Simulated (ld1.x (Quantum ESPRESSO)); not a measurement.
# A TM potential for iodine, from input to tests, part 2 of 2

Task: generate the file, and judge it by its errors in other configurations, its logarithmic derivatives, its ghosts and its cutoff.

ld1.x (Quantum ESPRESSO) 7.5; PBEsol, scalar-relativistic. Step numbers count through all parts.

## (3) Testing the new file in other configurations

Contents of I.test.in:

```
 &input
   title='I', zed=53., rel=1, dft='PBESOL', iswitch=2,
   config='[Kr] 4d10 5s2 5p5'
 /
 &test
   file_pseudo='I.UPF', nconf=8,
   configts(1)='4d10 5s2 5p5',
   configts(2)='4d10 5s2 5p4',
   configts(3)='4d10 5s2 5p3',
   configts(4)='4d10 5s2 5p2',
   configts(5)='4d10 5s2 5p1',
   configts(6)='4d9 5s2 5p5',
   configts(7)='4d10 5s2 5p5.3',
   configts(8)='4d10 5s1 5p6'
 /
```

The run is started by

```console
$ ld1.x < I.test.in > I.test.out
```

I.test.out, the pseudopotential blocks, each with the warnings that came before it:

```text
     Warning: convergence not achieved
     ---------------------- Testing the pseudopotential ----------------------

     I
     scalar relativistic calculation

     atomic number is 53.00   valence charge is 17.00
     dft =PBESOL   lsd =0 sic =0 latt =0  beta=0.20 tr2=1.0E-14
     mesh =1247 r(mesh) =  99.95380 xmin = -7.00 dx = 0.01250

     n l     nl             e AE (Ry)        e PS (Ry)    De AE-PS (Ry)
     3 2     4D   1(10.00)       -3.69035       -3.69038        0.00003
     1 0     5S   1( 2.00)       -1.28241       -1.28242        0.00001
     2 1     5P   1( 5.00)       -0.52165       -0.52164       -0.00001

     eps = 8.5E-12  iter =201

     Etot =  -14226.855743 Ry,   -7113.427871 Ha, -193566.233339 eV
     Etotps =  -219.534741 Ry,    -109.767371 Ha,   -2986.922318 eV

     Ekin =     144.160875 Ry,      72.080438 Ha,    1961.408627 eV
     Encl =    -539.187037 Ry,    -269.593518 Ha,   -7336.013358 eV
     Ehrt =     184.118471 Ry,      92.059236 Ha,    2505.059420 eV
     Ecxc =     -21.576744 Ry,     -10.788372 Ha,    -293.566558 eV
     Epseu=      12.949693 Ry,       6.474847 Ha,     176.189552 eV

     ---------------------- End of pseudopotential test ----------------------

     Warning: convergence not achieved
     ---------------------- Testing the pseudopotential ----------------------

     I
     scalar relativistic calculation

     atomic number is 53.00   valence charge is 17.00
     dft =PBESOL   lsd =0 sic =0 latt =0  beta=0.20 tr2=1.0E-14
     mesh =1247 r(mesh) =  99.95380 xmin = -7.00 dx = 0.01250

     n l     nl             e AE (Ry)        e PS (Ry)    De AE-PS (Ry)
     3 2     4D   1(10.00)       -4.39184       -4.38967       -0.00217
     1 0     5S   1( 2.00)       -1.93353       -1.93310       -0.00043
     2 1     5P   1( 4.00)       -1.13018       -1.12994       -0.00024

     eps = 3.4E-11  iter =201

     Etot =  -14226.036179 Ry,   -7113.018090 Ha, -193555.082609 eV
     Etotps =  -218.715061 Ry,    -109.357530 Ha,   -2975.769999 eV
     dEtot_ae =       0.819563 Ry
     dEtot_ps =       0.819680 Ry,   Delta E=      -0.000117 Ry

     Ekin =     143.841761 Ry,      71.920881 Ha,    1957.066865 eV
     Encl =    -527.228825 Ry,    -263.614413 Ha,   -7173.313603 eV
     Ehrt =     172.912615 Ry,      86.456308 Ha,    2352.595977 eV
     Ecxc =     -21.001321 Ry,     -10.500660 Ha,    -285.737529 eV
     Epseu=      12.760709 Ry,       6.380354 Ha,     173.618290 eV

     ---------------------- End of pseudopotential test ----------------------

     Warning: convergence not achieved
     ---------------------- Testing the pseudopotential ----------------------

     I
     scalar relativistic calculation

     atomic number is 53.00   valence charge is 17.00
     dft =PBESOL   lsd =0 sic =0 latt =0  beta=0.20 tr2=1.0E-14
     mesh =1247 r(mesh) =  99.95380 xmin = -7.00 dx = 0.01250

     n l     nl             e AE (Ry)        e PS (Ry)    De AE-PS (Ry)
     3 2     4D   1(10.00)       -5.18416       -5.17801       -0.00616  !
     1 0     5S   1( 2.00)       -2.65186       -2.65066       -0.00120
     2 1     5P   1( 3.00)       -1.80279       -1.80204       -0.00075

     eps = 5.4E-11  iter =201

     Etot =  -14224.574753 Ry,   -7112.287377 Ha, -193535.198896 eV
     Etotps =  -217.253696 Ry,    -108.626848 Ha,   -2955.887118 eV
     dEtot_ae =       2.280989 Ry
     dEtot_ps =       2.281045 Ry,   Delta E=      -0.000056 Ry

     Ekin =     143.396287 Ry,      71.698144 Ha,    1951.005882 eV
     Encl =    -513.720071 Ry,    -256.860035 Ha,   -6989.517631 eV
     Ehrt =     161.041920 Ry,      80.520960 Ha,    2191.086941 eV
     Ecxc =     -20.351902 Ry,     -10.175951 Ha,    -276.901733 eV
     Epseu=      12.380069 Ry,       6.190035 Ha,     168.439423 eV

     ---------------------- End of pseudopotential test ----------------------

     Warning: convergence not achieved
     ---------------------- Testing the pseudopotential ----------------------

     I
     scalar relativistic calculation

     atomic number is 53.00   valence charge is 17.00
     dft =PBESOL   lsd =0 sic =0 latt =0  beta=0.20 tr2=1.0E-14
     mesh =1247 r(mesh) =  99.95380 xmin = -7.00 dx = 0.01250

     n l     nl             e AE (Ry)        e PS (Ry)    De AE-PS (Ry)
     3 2     4D   1(10.00)       -6.05132       -6.03908       -0.01224  !
     1 0     5S   1( 2.00)       -3.42221       -3.41987       -0.00234
     2 1     5P   1( 2.00)       -2.52540       -2.52372       -0.00169

     eps = 4.3E-11  iter =201

     Etot =  -14222.414945 Ry,   -7111.207473 Ha, -193505.813214 eV
     Etotps =  -215.094473 Ry,    -107.547236 Ha,   -2926.509386 eV
     dEtot_ae =       4.440797 Ry
     dEtot_ps =       4.440269 Ry,   Delta E=       0.000529 Ry

     Ekin =     142.850799 Ry,      71.425399 Ha,    1943.584129 eV
     Encl =    -498.943168 Ry,    -249.471584 Ha,   -6788.467634 eV
     Ehrt =     148.871592 Ry,      74.435796 Ha,    2025.501195 eV
     Ecxc =     -19.655905 Ry,      -9.827952 Ha,    -267.432209 eV
     Epseu=      11.782210 Ry,       5.891105 Ha,     160.305134 eV

     ---------------------- End of pseudopotential test ----------------------

     Warning: convergence not achieved
     ---------------------- Testing the pseudopotential ----------------------

     I
     scalar relativistic calculation

     atomic number is 53.00   valence charge is 17.00
     dft =PBESOL   lsd =0 sic =0 latt =0  beta=0.20 tr2=1.0E-14
     mesh =1247 r(mesh) =  99.95380 xmin = -7.00 dx = 0.01250

     n l     nl             e AE (Ry)        e PS (Ry)    De AE-PS (Ry)
     3 2     4D   1(10.00)       -6.98315       -6.96237       -0.02078  !
     1 0     5S   1( 2.00)       -4.23395       -4.23000       -0.00394
     2 1     5P   1( 1.00)       -3.28763       -3.28429       -0.00334

     eps = 2.0E-11  iter =201

     Etot =  -14219.512137 Ry,   -7109.756068 Ha, -193466.318488 eV
     Etotps =  -212.193285 Ry,    -106.096642 Ha,   -2887.036718 eV
     dEtot_ae =       7.343606 Ry
     dEtot_ps =       7.341456 Ry,   Delta E=       0.002150 Ry

     Ekin =     142.231043 Ry,      71.115521 Ha,    1935.151919 eV
     Encl =    -483.084599 Ry,    -241.542299 Ha,   -6572.700805 eV
     Ehrt =     136.649971 Ry,      68.324986 Ha,    1859.217572 eV
     Ecxc =     -18.936292 Ry,      -9.468146 Ha,    -257.641379 eV
     Epseu=      10.946592 Ry,       5.473296 Ha,     148.935975 eV

     ---------------------- End of pseudopotential test ----------------------

     Warning: convergence not achieved
     ---------------------- Testing the pseudopotential ----------------------

     I
     scalar relativistic calculation

     atomic number is 53.00   valence charge is 17.00
     dft =PBESOL   lsd =0 sic =0 latt =0  beta=0.20 tr2=1.0E-14
     mesh =1247 r(mesh) =  99.95380 xmin = -7.00 dx = 0.01250

     n l     nl             e AE (Ry)        e PS (Ry)    De AE-PS (Ry)
     3 2     4D   1( 9.00)       -4.89000       -4.91592        0.02593  !
     1 0     5S   1( 2.00)       -2.09185       -2.08578       -0.00607  !
     2 1     5P   1( 5.00)       -1.23507       -1.23127       -0.00379

     eps = 2.9E-11  iter =201

     Etot =  -14222.579334 Ry,   -7111.289667 Ha, -193508.049836 eV
     Etotps =  -215.243425 Ry,    -107.621713 Ha,   -2928.535992 eV
     dEtot_ae =       4.276409 Ry
     dEtot_ps =       4.291316 Ry,   Delta E=      -0.014907 Ry

     Ekin =     135.877626 Ry,      67.938813 Ha,    1848.709276 eV
     Encl =    -512.726366 Ry,    -256.363183 Ha,   -6975.997596 eV
     Ehrt =     166.927537 Ry,      83.463768 Ha,    2271.164836 eV
     Ecxc =     -20.285440 Ry,     -10.142720 Ha,    -275.997470 eV
     Epseu=      14.963219 Ry,       7.481609 Ha,     203.584962 eV

     ---------------------- End of pseudopotential test ----------------------

     Warning: convergence not achieved
     ---------------------- Testing the pseudopotential ----------------------

     I
     scalar relativistic calculation

     atomic number is 53.00   valence charge is 17.00
     dft =PBESOL   lsd =0 sic =0 latt =0  beta=0.20 tr2=1.0E-14
     mesh =1247 r(mesh) =  99.95380 xmin = -7.00 dx = 0.01250

     n l     nl             e AE (Ry)        e PS (Ry)    De AE-PS (Ry)
     3 2     4D   1(10.00)       -3.50157       -3.50196        0.00039
     1 0     5S   1( 2.00)       -1.10389       -1.10398        0.00008
     2 1     5P   1( 5.30)       -0.35491       -0.35493        0.00002

     eps = 2.8E-12  iter =201

     Etot =  -14226.986977 Ry,   -7113.493489 Ha, -193568.018880 eV
     Etotps =  -219.666016 Ry,    -109.833008 Ha,   -2988.708407 eV
     dEtot_ae =      -0.131235 Ry
     dEtot_ps =      -0.131275 Ry,   Delta E=       0.000040 Ry

     Ekin =     144.227319 Ry,      72.113660 Ha,    1962.312649 eV
     Encl =    -542.403724 Ry,    -271.201862 Ha,   -7379.778617 eV
     Ehrt =     187.265651 Ry,      93.632825 Ha,    2547.878975 eV
     Ecxc =     -21.729199 Ry,     -10.864599 Ha,    -295.640807 eV
     Epseu=      12.973936 Ry,       6.486968 Ha,     176.519394 eV

     ---------------------- End of pseudopotential test ----------------------

     Warning: convergence not achieved
     ---------------------- Testing the pseudopotential ----------------------

     I
     scalar relativistic calculation

     atomic number is 53.00   valence charge is 17.00
     dft =PBESOL   lsd =0 sic =0 latt =0  beta=0.20 tr2=1.0E-14
     mesh =1247 r(mesh) =  99.95380 xmin = -7.00 dx = 0.01250

     n l     nl             e AE (Ry)        e PS (Ry)    De AE-PS (Ry)
     3 2     4D   1(10.00)       -3.78644       -3.78258       -0.00385
     1 0     5S   1( 1.00)       -1.33546       -1.33516       -0.00031
     2 1     5P   1( 6.00)       -0.56078       -0.56061       -0.00017

     eps = 8.8E-11  iter =201

     Etot =  -14226.087998 Ry,   -7113.043999 Ha, -193555.787637 eV
     Etotps =  -218.767014 Ry,    -109.383507 Ha,   -2976.476853 eV
     dEtot_ae =       0.767745 Ry
     dEtot_ps =       0.767727 Ry,   Delta E=       0.000017 Ry

     Ekin =     144.886929 Ry,      72.443464 Ha,    1971.287093 eV
     Encl =    -537.730207 Ry,    -268.865104 Ha,   -7316.192182 eV
     Ehrt =     182.870156 Ry,      91.435078 Ha,    2488.075227 eV
     Ecxc =     -21.480353 Ry,     -10.740177 Ha,    -292.255097 eV
     Epseu=      12.686462 Ry,       6.343231 Ha,     172.608106 eV

     ---------------------- End of pseudopotential test ----------------------
```

Excitation and ionisation energies from 4d10 5s2 5p5, with the error of the potential. A star marks tests that logged a warning.

```tsv
valence configuration	charge	ΔE all-electron (eV)	error AE − PS (meV)
4d10 5s2 5p4 *	+1	11.151	-1.6
4d10 5s2 5p3 *	+2	31.034	-0.8
4d10 5s2 5p2 *	+3	60.420	+7.2
4d10 5s2 5p1 *	+4	99.915	+29
4d9 5s2 5p5 *	+1	58.184	-203
4d10 5s2 5p5.3 *	-0.3	-1.786	+0.5
4d10 5s1 5p6 *	0	10.446	+0.2
```

## (4) Logarithmic derivatives

Taken from the files of the generation run. The phase is arctan(r·u′/u) with u = r·R, unwrapped, with energies in Ry. A pole is an energy at which the radial function vanishes at the test radius. The pseudo phase is shifted by a multiple of π to meet the all-electron one at the reference energy. Levels narrower than the energy grid can be missing from the poles. The last column is the largest difference on the grid between −1 and +1 Ry.

| channel | radius (bohr) | reference (Ry) | poles AE | poles PS | window around the reference with phases within 0.05 rad (Ry) | largest difference near zero (rad) |
| --- | --- | --- | --- | --- | --- | --- |
| s | 1.75 | -1.28 | 4.61 | 2.39 | below 1.1 | 0.040 |
| p | 1.75 | -0.52 | none | none | the whole range | 0.014 |
| d | 1.75 | -3.69 | -3.25 | -3.25 | the whole range | 0.002 |

Phases (rad) along the scan:

| E (Ry) | s AE | s PS | p AE | p PS |
| --- | --- | --- | --- | --- |
| -6.00 | 1.257 | 1.246 | 1.322 | 1.339 |
| -5.48 | 1.230 | 1.219 | 1.304 | 1.312 |
| -4.96 | 1.197 | 1.186 | 1.284 | 1.288 |
| -4.44 | 1.155 | 1.143 | 1.262 | 1.263 |
| -3.92 | 1.098 | 1.085 | 1.234 | 1.234 |
| -3.40 | 1.018 | 1.005 | 1.201 | 1.200 |
| -2.88 | 0.899 | 0.886 | 1.159 | 1.157 |
| -2.36 | 0.709 | 0.699 | 1.103 | 1.101 |
| -1.84 | 0.394 | 0.388 | 1.026 | 1.024 |
| -1.32 | -0.082 | -0.082 | 0.914 | 0.913 |
| -0.80 | -0.577 | -0.582 | 0.743 | 0.743 |
| -0.28 | -0.919 | -0.936 | 0.467 | 0.466 |
| 0.24 | -1.126 | -1.154 | 0.046 | 0.041 |
| 0.76 | -1.255 | -1.295 | -0.435 | -0.449 |
| 1.28 | -1.341 | -1.395 | -0.807 | -0.827 |
| 1.80 | -1.402 | -1.478 | -1.042 | -1.065 |
| 2.32 | -1.449 | -1.559 | -1.190 | -1.215 |
| 2.84 | -1.485 | -1.665 | -1.288 | -1.315 |
| 3.36 | -1.515 | -1.905 | -1.357 | -1.387 |
| 3.88 | -1.540 | -3.277 | -1.409 | -1.442 |
| 4.40 | -1.563 | -4.303 | -1.449 | -1.485 |
| 4.92 | -1.582 | -4.488 | -1.481 | -1.523 |

## (5) Cutoff and ghost test in a Bessel basis

A separate test, outside the generator: the pseudo-atom's Hamiltonian at the reference potential is diagonalised in spherical Bessel functions j_l(qr) that vanish at 20 bohr, with q² up to the cutoff.

All-electron valence levels (Ry): 5s -1.2824, 5p -0.5216, 4d -3.6904. The lowest levels of each channel (Ry) by cutoff; the last column sums, over occupied levels, occupation times the distance from the level at 400 Ry. A positive value at high cutoff is not a bound level.

| cutoff (Ry) | s #1 | s #2 | p #1 | p #2 | d #1 | f #1 | Σ f·Δε (mRy) |
| --- | --- | --- | --- | --- | --- | --- | --- |
| 8 | -1.9454 | -1.1031 | -0.5016 | 0.0303 | -0.1484 | 0.1157 | 35878.7 |
| 15 | -8.4797 | -1.2641 | -0.5525 | 0.0288 | -0.7434 | 0.1157 | 29660.5 |
| 21 | -14.7696 | -1.2690 | -0.5872 | 0.0279 | -1.4401 | 0.1157 | 22857.8 |
| 35 | -21.2875 | -1.2809 | -2.7554 | -0.4815 | -2.5530 | 0.1157 | 11578.1 |
| 50 | -23.8787 | -1.2818 | -5.4989 | -0.5201 | -3.2790 | 0.1157 | 4123.3 |
| 60 | -24.4282 | -1.2821 | -6.2205 | -0.5209 | -3.4738 | 0.1157 | 2170.4 |
| 90 | -25.0020 | -1.2824 | -6.9246 | -0.5212 | -3.6679 | 0.1157 | 227.7 |
| 120 | -25.0921 | -1.2824 | -7.0916 | -0.5214 | -3.6886 | 0.1157 | 19.2 |
| 140 | -25.1025 | -1.2824 | -7.1112 | -0.5215 | -3.6902 | 0.1157 | 3.1 |
| 160 | -25.1045 | -1.2824 | -7.1152 | -0.5215 | -3.6903 | 0.1157 | 1.3 |
| 180 | -25.1052 | -1.2824 | -7.1155 | -0.5216 | -3.6903 | 0.1157 | 1.0 |
| 230 | -25.1056 | -1.2824 | -7.1159 | -0.5216 | -3.6904 | 0.1157 | 0.5 |
| 400 | -25.1056 | -1.2824 | -7.1161 | -0.5216 | -3.6904 | 0.1157 | 0.0 |

The sum stays within 10 mRy from 140 Ry and within 1 mRy from 180 Ry. The sum leaves out empty levels, which can need more. Ghost test: ghost states, bound below the all-electron valence or empty levels of the same l: s at -341.6 eV, p at -96.8 eV.

## (6) Results

The summary covers parts 1 to 2.

| quantity | value |
| --- | --- |
| cutoffs for 10 and 1 mRy, occupied levels | 140 Ry and 180 Ry |
| bound ghosts | s at -341.58 eV, p at -96.82 eV |
| largest test error (AE − PS) | -203 meV, for 4d9 5s2 5p5 (one of 8 tests with a warning) |
| largest phase difference near zero energy, channels read | 0.040 rad |

It has a bound ghost (s, p), a state that the atom doesn't have, and that rules the file out. The worst unpolarised test, 4d9 5s2 5p5, is off by 203 meV on 58.2 eV; by total energies transferability rates as poor. That test lies far up in energy; among those under 40 eV, nearer to bonding, the largest error is 1.6 meV. By its cutoff, 140 Ry for the looser tolerance, it is very hard. The slowest occupied level is 4d: taken alone it needs 140 Ry to come within 1 mRy, against 55 Ry for 5p. Near zero energy the largest phase difference among the channels read is 0.04 rad, in the s channel.

Timing: the run behind this took 3.1 s (wall time) on one thread of Arm Neoverse V2. The machine was shared with other jobs, which can slow a run.
